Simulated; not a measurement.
# InP3: the cost of one run

Method: DFT PBE, scalar-relativistic, plane waves, PAW.

2 further runs of the same task are left out: 2 set aside as unsound or not needed.

### Step 1. Starting point

The structure is trigonal, space group R-3m (No. 166). Conventional cell: a = 7.523 Å, b = 7.523 Å, c = 10.184 Å, α = 90.00°, β = 90.00°, γ = 120.00°. Around In (site symmetry 3m) lie 6 P at 2.68 to 2.94 Å. Around P (site symmetry m) lie 2 P at 2.22 Å and 2 In at 2.68 to 2.94 Å.

As a file:

```cif
data_structure
_symmetry_space_group_name_H-M 'R-3m:H'
_symmetry_Int_Tables_number 166
_cell_length_a 7.5226
_cell_length_b 7.5226
_cell_length_c 10.1836
_cell_angle_alpha 90.000
_cell_angle_beta 90.000
_cell_angle_gamma 120.000
_cell_volume 499.08
loop_
_atom_site_label
_atom_site_type_symbol
_atom_site_symmetry_multiplicity
_atom_site_Wyckoff_symbol
_atom_site_fract_x
_atom_site_fract_y
_atom_site_fract_z
_atom_site_occupancy
In1 In 6 c 0.33333 0.66667 0.93785 1
P1 P 18 h 0.51833 0.48167 0.27970 1
```

It is the result of an earlier relaxation at this level (volume 20.80 Å³/atom; gap on the mesh: none (metal)).

Its energy, with the smearing taken to zero, is -15730.4613 eV for the 8-atom cell on a 6×6×6 mesh; differences below count from it.

### Step 2. Next cell: atoms packed at random at 1.25 times the crystal's volume

2 In, 6 P were thrown into a skewed cell at random, at 1.25 times a reference volume of the solid, and pushed apart as soft spheres.

The cell holds 2 In, 6 P: a = 5.849 Å, b = 6.038 Å, c = 5.910 Å, α = 86.65°, β = 88.18°, γ = 86.86°.

### Step 3. Relaxation without symmetry, coarse mesh

A cheap relaxation: coarse mesh, no symmetry, loose thresholds.

Input file input.yaml:

```yaml
crystal:
  lattice:
    - [5.846181, 0.16163, 0.09078]
    - [0.16163, 6.032948, 0.173408]
    - [0.09078, 0.173408, 5.906623]
  atoms:
    - { symbol: In, position: [0.0767379627, 0.6656288429, 0.7488807728] }
    - { symbol: In, position: [0.5306871907, 0.0926503976, 0.055677457] }
    - { symbol: P, position: [0.260497347, 0.7686371386, 0.2291746702] }
    - { symbol: P, position: [0.6603298685, 0.5767308835, 0.0446290402] }
    - { symbol: P, position: [0.6737837767, 0.8157513734, 0.3684182956] }
    - { symbol: P, position: [0.0254913366, 0.1463437475, 0.1271231001] }
    - { symbol: P, position: [0.1878809933, 0.3111467394, 0.4197170103] }
    - { symbol: P, position: [0.5539107411, 0.3920883826, 0.4473614532] }
  symmetry: { detect: false }
basis:
  ecutwfc: 420
kpoints:
  mp_grid: { grid: [2, 2, 2], shift: [0.5, 0.5, 0.5] }
hamiltonian:
  xc: pbe
scf:
  occupations: { method: gaussian, width: 0.1 }
  lower_state_search: "off"
output:
  forces: true
  stress: true
  eigenvalues: true
relax:
  adjacent_minimum: "off"
  f_tol: 0.04
  max_steps: 70
  cell: { stress_tol: 0.3 }
```

Run with:

```console
dft run input.yaml --threads 2 --pin off --max-ram 5120MiB --backend cpu --events-out ev --progress --plain --runs-dir out
```

**Question.** How long does this run take on 2 threads of Arm Neoverse V1, shared host, and how much memory does it need?

About 87 s, with a peak of 0.43 GiB.
